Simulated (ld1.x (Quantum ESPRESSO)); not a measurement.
# Pseudopotential generation for tungsten: PAW, PBE

Do these settings give a usable potential? It is generated, then checked for transferability, scattering, ghosts and hardness.

Method: ld1.x (Quantum ESPRESSO) 7.5, PBE, scalar-relativistic.

### 1 Settings

Typed settings, in words:

| Item | Value |
| --- | --- |
| element | tungsten (W, Z = 74) |
| type | PAW |
| frozen core | [Kr] 4d10 |
| valence charge | 28 |
| reference configuration | 4f14 5s2 5p6 5d4 6s2 6p0 |
| partial waves | 5s (bound): rcut 1.35, rcutus 1.55 bohr; 6s (bound): rcut 1.35, rcutus 1.55 bohr; 5p (bound): rcut 1.65, rcutus 1.85 bohr; 6p (bound, empty): rcut 1.65, rcutus 1.85 bohr; 5d (bound): rcut 2.40, rcutus 2.70 bohr; 5d channel at 0.45 Ry: rcut 2.40, rcutus 2.70 bohr; 4f (bound): rcut 0.80, rcutus 1.05 bohr; 4f channel at 1.9 Ry: rcut 0.80, rcutus 1.05 bohr |
| local potential | all-electron potential smoothed inside 2.65 bohr (lloc = -1) |
| core correction | Bessel-smoothed model core inside 0.80 bohr |
| augmentation charge | PSQ, inside the norm-conserving radii |

The nodes and maxima of the atom's own shells, from an earlier all-electron run, set the scale for the radii.

All-electron outer shells of the reference configuration (PBE, scalar-relativistic, ld1.x):

```
shell  level (eV)  outermost node (bohr)  outermost maximum (bohr)
   4p     -423.68                   0.24                      0.44
   4d     -238.43                   0.22                      0.45
   5s      -79.07                   0.53                      0.96
   5p      -43.20                   0.57                      1.09
   4f      -33.21                      –                      0.43
   6s       -5.71                   1.28                      2.67
   5d       -4.48                   0.63                      1.49
   6p       -1.36                   1.54                      3.75
```

### 2 Generation

The input, W.in:

```
 &input
   title='W', zed=74., rel=1, dft='PBE', iswitch=3,
   config='[Xe] 4f14 5d4 6s2 6p0',
   nld=4, rlderiv=2.95, eminld=-8.0, emaxld=5.0, deld=0.04
 /
 &inputp
   pseudotype=3, lpaw=.true., tm=.true., lloc=-1, rcloc=2.65,
   nlcc=.true., new_core_ps=.true., rcore=0.80,
   which_augfun='PSQ', rmatch_augfun_nc=.true.,
   file_pseudopw='W.UPF', file_wfcaegen='ae.wfc', file_wfcncgen='nc.wfc', file_beta='beta', file_chi='chi', file_wfcusgen='us.wfc'
 /
8
5S  1  0   2.00   0.00  1.35  1.55  0.0
6S  2  0   2.00   0.00  1.35  1.55  0.0
5P  2  1   6.00   0.00  1.65  1.85  0.0
6P  3  1   0.00   0.00  1.65  1.85  0.0
5D  3  2   4.00   0.00  2.40  2.70  0.0
5D  3  2   0.00   0.45  2.40  2.70  0.0
4F  4  3  14.00   0.00  0.80  1.05  0.0
4F  4  3   0.00   1.90  0.80  1.05  0.0
 &test
   configts(1)='4f14 5s2 5p6 5d4 6s2 6p0'
 /
```

Started as:

```
ld1.x < W.in > W.out
```

The output, W.out (without the banner and most projector matrices):

```text
     Program LD1 v.7.5
     --------------------------- All-electron run ----------------------------

     W
     scalar relativistic calculation

     atomic number is 74.00
     dft =PBE   lsd =0 sic =0 latt =0  beta=0.20 tr2=1.0E-14
     Exchange-correlation= PBE
                           (   1   4   3   4   0   0   0)
     mesh =1273 r(mesh) =  99.08072 a.u. xmin = -7.00 dx = 0.01250
     1 Ry =  13.60569312 eV, c = 137.03599908

     n l     nl                  e(Ry)          e(Ha)          e(eV)
     1 0     1S 1( 2.00)     -5108.0325     -2554.0163    -69498.3227
     2 0     2S 1( 2.00)      -881.6250      -440.8125    -11995.1197
     2 1     2P 1( 6.00)      -770.9375      -385.4687    -10489.1389
     3 0     3S 1( 2.00)      -203.0444      -101.5222     -2762.5605
     3 1     3P 1( 6.00)      -170.2715       -85.1358     -2316.6624
     4 0     4S 1( 2.00)       -41.8880       -20.9440      -569.9155
     4 1     4P 1( 6.00)       -31.1402       -15.5701      -423.6836
     3 2     3D 1(10.00)      -132.6048       -66.3024     -1804.1802
     5 0     5S 1( 2.00)        -5.8117        -2.9059       -79.0726
     5 1     5P 1( 6.00)        -3.1753        -1.5876       -43.2016
     4 2     4D 1(10.00)       -17.5243        -8.7621      -238.4301
     4 3     4F 1(14.00)        -2.4407        -1.2203       -33.2069
     5 2     5D 1( 4.00)        -0.3293        -0.1646        -4.4800
     6 0     6S 1( 2.00)        -0.4199        -0.2099        -5.7127
     6 1     6P 1( 0.00)        -0.1001        -0.0500        -1.3613

     final scf error:  6.9E-15 reached in  30 iterations

     Etot =  -32285.036163 Ry,  -16142.518081 Ha, -439260.294494 eV

     Ekin =   35580.599384 Ry,   17790.299692 Ha,  484098.716355 eV
     Encl =  -79832.739882 Ry,  -39916.369941 Ha,-1086179.759998 eV
     Eh   =   12612.479938 Ry,    6306.239969 Ha,  171601.531560 eV
     Exc  =    -645.375604 Ry,    -322.687802 Ha,   -8780.782411 eV

     normalization and overlap integrals

     s(1S/1S) =  1.000000  <r> =   0.0183  <r2> =    0.0005  r(max) =   0.0115
     s(2S/2S) =  1.000000  <r> =   0.0776  <r2> =    0.0071  r(max) =   0.0653
     s(2P/2P) =  1.000000  <r> =   0.0694  <r2> =    0.0059  r(max) =   0.0541
     s(3S/3S) =  1.000000  <r> =   0.2010  <r2> =    0.0462  r(max) =   0.1842
     s(3P/3P) =  1.000000  <r> =   0.2013  <r2> =    0.0470  r(max) =   0.1842
     s(4S/4S) =  1.000000  <r> =   0.4495  <r2> =    0.2281  r(max) =   0.4204
     s(4P/4P) =  1.000000  <r> =   0.4780  <r2> =    0.2599  r(max) =   0.4419
     s(3D/3D) =  1.000000  <r> =   0.1824  <r2> =    0.0390  r(max) =   0.1490
     s(5S/5S) =  1.000000  <r> =   1.0670  <r2> =    1.2795  r(max) =   0.9593
     s(5P/5P) =  1.000000  <r> =   1.2493  <r2> =    1.7716  r(max) =   1.0870
     s(4D/4D) =  1.000000  <r> =   0.5113  <r2> =    0.3030  r(max) =   0.4531
     s(4F/4F) =  1.000000  <r> =   0.6078  <r2> =    0.4644  r(max) =   0.4310
     s(5D/5D) =  1.000000  <r> =   2.0741  <r2> =    5.2814  r(max) =   1.4858
     s(6S/6S) =  1.000000  <r> =   3.1762  <r2> =   11.5366  r(max) =   2.6736
     s(6P/6P) =  1.000000  <r> =   4.8422  <r2> =   27.6044  r(max) =   3.7469

     ------------------------ End of All-electron run ------------------------

     --------------------- Generating PAW atomic setup --------------------

      Generating local potential from pseudized AE potential:
      Matching radius rcloc =   2.6500

      Local pseudo, rcloc= 2.640 Estimated cut-off energy=     3.54 Ry

      Computing core charge for nlcc:

       r > 0.81 : true rho core
      Core charge pseudized with two Bessel functions
      Integrated core pseudo-charge :  19.68
      Wfc-us  5S rcutus= 1.562  Estimated cut-off energy=    22.12 Ry
      Wfc-us  6S rcutus= 1.562  Estimated cut-off energy=    43.16 Ry
      Wfc-us  5P rcutus= 1.861  Estimated cut-off energy=    24.46 Ry
      Wfc-us  6P rcutus= 1.861  Estimated cut-off energy=    44.30 Ry
      Wfc-us  5D rcutus= 2.707  Estimated cut-off energy=    15.94 Ry
      Wfc-us  5D rcutus= 2.707  Estimated cut-off energy=    26.09 Ry
      Wfc-us  4F rcutus= 1.047  Estimated cut-off energy=   146.66 Ry
      Wfc-us  4F rcutus= 1.047  Estimated cut-off energy=   245.99 Ry

     Required augmentation: PSQ   radius:    2.700000
      Problem with multipole  5  2:  5  2 l3=  4      0.0000438

     Q pseudized with Bessel functions
     Expected ecutrho=     927.2933 due to l1=  2   l2=  3

     Estimated PAW energy =-1308.971817 Ryd

     The PAW screened D coefficients
    -2.09511    -0.29926     0.00000     0.00000     0.00000     0.00000
     0.00000     0.00000
    -0.29926    -0.21154     0.00000     0.00000     0.00000     0.00000
     0.00000     0.00000
     0.00000     0.00000    -3.13518    -0.64131     0.00000     0.00000
     0.00000     0.00000
     0.00000     0.00000    -0.64131    -0.32751     0.00000     0.00000
     0.00000     0.00000
     0.00000     0.00000     0.00000     0.00000    -0.61617    -0.41657
     0.00000     0.00000
     0.00000     0.00000     0.00000     0.00000    -0.41657    -0.47355
     0.00000     0.00000
     0.00000     0.00000     0.00000     0.00000     0.00000     0.00000
   -10.79650   -10.02407
     0.00000     0.00000     0.00000     0.00000     0.00000     0.00000
   -10.02407   -27.94962

     The PAW descreened D coefficients (US)
    -8.10088    -2.29918     0.00000     0.00000     0.00000     0.00000
     0.00000     0.00000
    -2.29918    -3.59152     0.00000     0.00000     0.00000     0.00000
     0.00000     0.00000
     0.00000     0.00000    -4.25042    -1.32244     0.00000     0.00000
     0.00000     0.00000
     0.00000     0.00000    -1.32244    -0.82312     0.00000     0.00000
     0.00000     0.00000
     0.00000     0.00000     0.00000     0.00000   -10.51967     0.70846
     0.00000     0.00000
     0.00000     0.00000     0.00000     0.00000     0.70846    -0.32461
     0.00000     0.00000
     0.00000     0.00000     0.00000     0.00000     0.00000     0.00000
   -10.66856    -9.61324
     0.00000     0.00000     0.00000     0.00000     0.00000     0.00000
    -9.61324   -28.46708

     ------------------- End of pseudopotential generation -------------------

     [... the all-electron block is printed once more ...]


     Computing logarithmic derivative in   2.93646
     Computing logarithmic derivative in   2.93646
     Computing the partial wave expansion
     R is outside the sphere for l=    0 j= 0.00
     R is outside the sphere for l=    0 j= 0.00
     R is outside the sphere for l=    1 j= 0.00
     R is outside the sphere for l=    1 j= 0.00
     R is outside the sphere for l=    2 j= 0.00
     R is outside the sphere for l=    2 j= 0.00
     R is outside the sphere for l=    3 j= 0.00
     R is outside the sphere for l=    3 j= 0.00

     ---------------------- Testing the pseudopotential ----------------------

     W
     scalar relativistic calculation

     atomic number is 74.00   valence charge is 28.00
     dft = SLA  PW   PBX  PBC   lsd =0 sic =0 latt =0  beta=0.20 tr2=1.0E-14
     mesh =1273 r(mesh) =  99.08072 xmin = -7.00 dx = 0.01250

     n l     nl             e AE (Ry)        e PS (Ry)    De AE-PS (Ry)
     4 3     4F   1(14.00)       -2.44067       -2.44056       -0.00011
     1 0     5S   1( 2.00)       -5.81173       -5.81168       -0.00005
     2 1     5P   1( 6.00)       -3.17526       -3.17521       -0.00005
     3 2     5D   1( 4.00)       -0.32927       -0.32926       -0.00001
     2 0     6S   1( 2.00)       -0.41988       -0.41988        0.00001
     3 1     6P   1( 0.00)       -0.10005       -0.10005       -0.00001

     eps = 2.2E-15  iter = 15

     Etot =  -32285.036163 Ry,  -16142.518081 Ha, -439260.294494 eV
     Etotps = -1308.971819 Ry,    -654.485909 Ha,  -17809.468876 eV

     Ekin =    1281.497698 Ry,     640.748849 Ha,   17435.664423 eV
     Encl =   -2642.122956 Ry,   -1321.061478 Ha,  -35947.914134 eV
     Ehrt =     697.029257 Ry,     348.514629 Ha,    9483.566173 eV
     Ecxc =    -645.375819 Ry,    -322.687909 Ha,   -8780.785337 eV
     (Ecc =     -75.485679 Ry,     -37.742840 Ha,   -1027.034988 eV)

     ---------------------- End of pseudopotential test ----------------------
```

It took 2.5 s on 1 thread of AMD EPYC 9R45, shared host. This counts the later configuration tests of the new file too.

All-electron and pseudo partial waves u(r) = r·R(r), from the program's wave files:

```csv
r (bohr),6p AE,6p PS
0.135,-0.0768,-0.0236
0.270,0.0546,-0.0877
0.405,0.1110,-0.1740
0.540,0.0179,-0.2585
0.675,-0.0965,-0.3190
0.810,-0.1715,-0.3411
0.945,-0.1978,-0.3216
1.080,-0.1844,-0.2677
1.215,-0.1443,-0.1928
1.350,-0.0884,-0.1109
1.485,-0.0252,-0.0324
1.620,0.0398,0.0387
1.755,0.1030,0.1030
1.890,0.1622,0.1622
2.025,0.2164,0.2164
2.160,0.2652,0.2652
2.295,0.3083,0.3083
2.430,0.3459,0.3459
2.565,0.3783,0.3783
2.700,0.4057,0.4057
2.835,0.4285,0.4285
2.970,0.4471,0.4471
3.105,0.4618,0.4618
3.240,0.4729,0.4729
3.375,0.4810,0.4810
3.510,0.4862,0.4862
```

### 3 Configuration tests

The input, W.test.in:

```
 &input
   title='W', zed=74., rel=1, dft='PBE', iswitch=2,
   config='[Xe] 4f14 5d4 6s2 6p0'
 /
 &test
   file_pseudo='W.UPF', nconf=8,
   configts(1)='4f14 5s2 5p6 5d4 6s2 6p0',
   configts(2)='4f14 5s2 5p6 5d4 6s1 6p0',
   configts(3)='4f14 5s2 5p6 5d4 6s0 6p0',
   configts(4)='4f14 5s2 5p6 5d3 6s0 6p0',
   configts(5)='4f14 5s2 5p6 5d5 6s0 6p0',
   configts(6)='4f13 5s2 5p6 5d4 6s2 6p0',
   configts(7)='4f13 5s2 5p6 5d5 6s1 6p0',
   configts(8)='4f14 5s2 5p5 5d4 6s2 6p0'
 /
```

Started as:

```
ld1.x < W.test.in > W.test.out
```

W.test.out, the pseudopotential blocks:

```text
     ---------------------- Testing the pseudopotential ----------------------

     W
     scalar relativistic calculation

     atomic number is 74.00   valence charge is 28.00
     dft =SLA  PW   PBX  PBC   lsd =0 sic =0 latt =0  beta=0.20 tr2=1.0E-14
     mesh =1273 r(mesh) =  99.08072 xmin = -7.00 dx = 0.01250

     n l     nl             e AE (Ry)        e PS (Ry)    De AE-PS (Ry)
     4 3     4F   1(14.00)       -2.44067       -2.44056       -0.00011
     1 0     5S   1( 2.00)       -5.81173       -5.81168       -0.00005
     2 1     5P   1( 6.00)       -3.17526       -3.17521       -0.00005
     3 2     5D   1( 4.00)       -0.32927       -0.32926       -0.00001
     2 0     6S   1( 2.00)       -0.41988       -0.41988        0.00001
     3 1     6P   1( 0.00)       -0.10005       -0.10005       -0.00001

     eps = 2.3E-15  iter = 15

     Etot =  -32285.036163 Ry,  -16142.518081 Ha, -439260.294494 eV
     Etotps = -1308.971819 Ry,    -654.485910 Ha,  -17809.468878 eV

     Ekin =    1281.497698 Ry,     640.748849 Ha,   17435.664421 eV
     Encl =   -2642.122956 Ry,   -1321.061478 Ha,  -35947.914137 eV
     Ehrt =     697.029257 Ry,     348.514629 Ha,    9483.566175 eV
     Ecxc =    -645.375819 Ry,    -322.687909 Ha,   -8780.785337 eV
     (Ecc =     -75.485679 Ry,     -37.742840 Ha,   -1027.034988 eV)

     ---------------------- End of pseudopotential test ----------------------
```

7 tests gave no usable energy difference (4f14 5s2 5p6 5d4 6s1 6p0; 4f14 5s2 5p6 5d4 6s0 6p0; 4f14 5s2 5p6 5d3 6s0 6p0; 4f14 5s2 5p6 5d5 6s0 6p0; others); the test run stopped with "negative rho".

### 4 Logarithmic derivatives

Taken from the files of the generation run. The phase is arctan(r·u′/u) with u = r·R, unwrapped, with energies in Ry. A pole is an energy at which the radial function vanishes at the test radius. The pseudo phase is shifted by a multiple of π to meet the all-electron one at the reference energy. Levels narrower than the energy grid can be missing from the poles. The last column is the largest difference on the grid between −1 and +1 Ry.

| channel | radius (bohr) | reference (Ry) | poles AE | poles PS | window around the reference with phases within 0.05 rad (Ry) | largest difference near zero (rad) |
| --- | --- | --- | --- | --- | --- | --- |
| s | 2.94 | -0.42 | -5.82, 1.23 | -5.82, 1.23 | below 3.9 | 0.000 |
| p | 2.94 | -0.10 | -3.13, 2.61 | -3.13, 2.61 | the whole range | 0.000 |
| d | 2.94 | -0.33 | 0.05 | 0.05, 4.84 | the whole range | 0.000 |
| f | 2.94 | -2.44 | -2.43, 3.11 | -2.43, 3.12 | below 4.8 | 0.001 |

Phases (rad) along the scan:

```
E (Ry)    f AE    f PS    d AE    d PS
 -8.00   1.455   1.455   1.450   1.450
 -7.52   1.452   1.452   1.446   1.446
 -7.04   1.448   1.448   1.442   1.441
 -6.56   1.445   1.445   1.437   1.437
 -6.08   1.440   1.440   1.431   1.431
 -5.60   1.435   1.435   1.425   1.425
 -5.12   1.430   1.430   1.419   1.418
 -4.64   1.424   1.424   1.411   1.410
 -4.16   1.417   1.417   1.401   1.401
 -3.68   1.409   1.409   1.390   1.389
 -3.20   1.399   1.399   1.375   1.375
 -2.72   1.387   1.387   1.357   1.357
 -2.24  -1.764  -1.764   1.331   1.331
 -1.76  -1.783  -1.783   1.292   1.292
 -1.28  -1.806  -1.806   1.218   1.217
 -0.80  -1.837  -1.837   0.984   0.984
 -0.32  -1.882  -1.882  -1.032  -1.032
  0.16  -1.957  -1.957  -1.624  -1.624
  0.64  -2.109  -2.108  -1.773  -1.773
  1.12  -2.543  -2.541  -1.911  -1.911
  1.60  -3.757  -3.757  -2.165  -2.168
  2.08  -4.392  -4.392  -2.944  -2.972
  2.56  -4.596  -4.595  -4.038  -4.066
  3.04  -4.700  -4.698  -4.402  -4.417
  3.52  -4.776  -4.772  -4.543  -4.555
  4.00  -4.852  -4.843  -4.619  -4.631
  4.48  -4.960  -4.936  -4.669  -4.681
  4.96  -5.201  -5.110  -4.708  -4.721
```

### 5 Plane-wave convergence, by spherical Bessel functions

A separate test, outside the generator: the pseudo-atom's Hamiltonian at the reference potential is diagonalised in spherical Bessel functions j_l(qr) that vanish at 20 bohr, with q² up to the cutoff.

All-electron valence levels (Ry): 5s -5.8117, 6s -0.4199, 5p -3.1753, 6p -0.1001, 5d -0.3293, 4f -2.4407. The lowest levels of each channel (Ry) by cutoff; the last column sums, over occupied levels, occupation times the distance from the level at 400 Ry. A positive value at high cutoff is not a bound level.

```
cutoff (Ry)     s #1     s #2     p #1     p #2     d #1     f #1  Σ f·Δε (mRy)
          8  -5.4145  -0.3448  -2.8056  -0.0609  -0.3048   0.1094       38963.7
         18  -5.8017  -0.4120  -3.1643  -0.0855  -0.3292   0.1094       35804.8
         35  -5.8114  -0.4199  -3.1749  -0.0999  -0.3294  -0.0577       33365.1
         55  -5.8117  -0.4201  -3.1752  -0.1001  -0.3294  -1.6611       10915.3
         90  -5.8118  -0.4202  -3.1753  -0.1002  -0.3294  -2.3650        1060.2
        140  -5.8118  -0.4202  -3.1753  -0.1002  -0.3294  -2.4382          34.5
        200  -5.8118  -0.4202  -3.1753  -0.1002  -0.3294  -2.4404           4.9
        230  -5.8118  -0.4202  -3.1753  -0.1002  -0.3294  -2.4404           3.8
        300  -5.8118  -0.4202  -3.1753  -0.1002  -0.3294  -2.4407           0.6
        400  -5.8118  -0.4202  -3.1753  -0.1002  -0.3294  -2.4407           0.0
```

The sum stays within 10 mRy from 200 Ry and within 1 mRy from 300 Ry. The sum leaves out empty levels, which can need more. Ghost test: no level below the all-electron spectrum of its channel (s, p, d, f tested).

### 6 What came out

| quantity | value |
| --- | --- |
| cutoffs for 10 and 1 mRy, occupied levels | 200 Ry and 300 Ry |
| bound ghosts | none found |
| configuration tests | no usable energy difference |
| largest phase difference near zero energy, channels read | 0.001 rad |
| lowest eigenvalue of the overlap (Bessel basis) | 0.130 (p) |
| density cutoff estimated by the generator | 927 Ry |

In words: The test run broke off, so later configurations gave nothing; no test gave an energy difference. It counts as very hard, with 200 Ry needed at the looser tolerance. The slowest occupied level is 4f: taken alone it needs 180 Ry to come within 1 mRy, against 30 Ry for 6s. No bound ghost shows below the valence levels. Near zero energy the phases of the channels with partial waves agree within 0.001 rad. All of this concerns the isolated atom, not yet a solid.
